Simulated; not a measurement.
# Sm3F2: a trial structure relaxed

Aim: relax a trial structure of Sm3F2 and see where it ends.

Program: an electronic-structure code. Level of theory: DFT PBE, scalar-relativistic, plane waves, PAW; 4f electrons in the core of a trivalent norm-conserving potential. These are calculated values, not measurements.

### Step 1. The starting structure

The structure is tetragonal, space group P4/mmm (No. 123). Conventional cell: a = 6.069 Å, b = 6.069 Å, c = 3.443 Å, α = 90.00°, β = 90.00°, γ = 90.00°. Sm (site symmetry mmm) has 4 Sm at 3.03 to 3.44 Å and 4 F at 3.08 Å in its first shell of neighbours. Sm (site symmetry 4/mmm) is surrounded by 6 Sm at 3.03 to 3.44 Å. F (site symmetry 4mm) is surrounded by 1 F at 1.10 Å.

Structure file:

```
CELL_PARAMETERS angstrom
6.06884 0.00000 0.00000
0.00000 6.06884 0.00000
0.00000 0.00000 3.44332
ATOMIC_POSITIONS crystal
Sm 0.50000 0.00000 0.50000
Sm 0.00000 0.50000 0.50000
Sm 0.50000 0.50000 0.50000
F 0.00000 0.00000 0.33979
F 0.00000 0.00000 0.66021
```

A structure generator made this guess: random cell by space group and Wyckoff sites (P4/mmm, No. 123). Lengths come from tabulated atomic sizes and are only a guess.

### Step 2. The guess as it stands, on a coarse mesh

File input.yaml:

```yaml
crystal:
  lattice:
    - [6.06884415, 0.0, 0.0]
    - [0.0, 6.06884415, 0.0]
    - [0.0, 0.0, 3.44331784]
  atoms:
    - { symbol: Sm, position: [0.5, 0.0, 0.5] }
    - { symbol: Sm, position: [0.0, 0.5, 0.5] }
    - { symbol: Sm, position: [0.5, 0.5, 0.5] }
    - { symbol: F, position: [0.0, 0.0, 0.33978754] }
    - { symbol: F, position: [0.0, 0.0, 0.66021246] }
basis:
  ecutwfc: 690
kpoints:
  mp_grid: { grid: [4, 4, 6] }
hamiltonian:
  xc: pbe
  pseudopotentials:
    kind: paw
    paw: { Sm: "pseudopotentials/pbe/nc/lanthanide_3plus/Sm.nc.paw" }
scf:
  occupations: { method: gaussian, width: 0.1 }
  lower_state_search: "off"
output:
  forces: true
  stress: true
  eigenvalues: true
```

Launch:

```sh
> dft run input.yaml --threads 1 --pin off --max-ram 2560MiB --backend cpu --events-out ev --progress --plain --runs-dir out
```

The log of the run, shortened:

```text
[...]
SCF converged after 12 iterations
Free energy (F): -4874.705375 eV
[...]
E sigma→0 (E₀):  -4874.691731 eV
Entropy (-TS):   -0.027287 eV (-5.457 meV/atom)
Fermi energy:    9.538375 eV
[...]
--- Forces (eV/Å), atoms counted from 1 ---
  atom   1  Sm     0.00000000    -0.00000000    -0.00000000
  atom   2  Sm     0.00000000    -0.00000000     0.00000000
  atom   3  Sm     0.00000000    -0.00000000    -0.00000000
  atom   4  F      0.00000000     0.00000000   -29.37584584
  atom   5  F      0.00000000     0.00000000    29.37584584
[...]
--- Stress (GPa, compression-positive) ---
        5.118353      -0.000000       0.000000
       -0.000000       5.118353       0.000000
        0.000000       0.000000      41.921225
  P = ⅓ Tr σ = 17.3860 GPa (173.860 kbar)
--- Band table (eV; the first three rows and the last of 24) ---
[...]
```

Run time: 42 s. Hardware: 1 thread of Intel Xeon at 2.50GHz (Skylake/Cascade Lake), shared host; peak memory 0.47 GiB.

Read-out: pressure 17.4 GPa, largest force 29.38 eV/Å, gap on this mesh none (metal). A guess like this is first relaxed loosely on the coarse mesh.

[end of part 1 of 4]
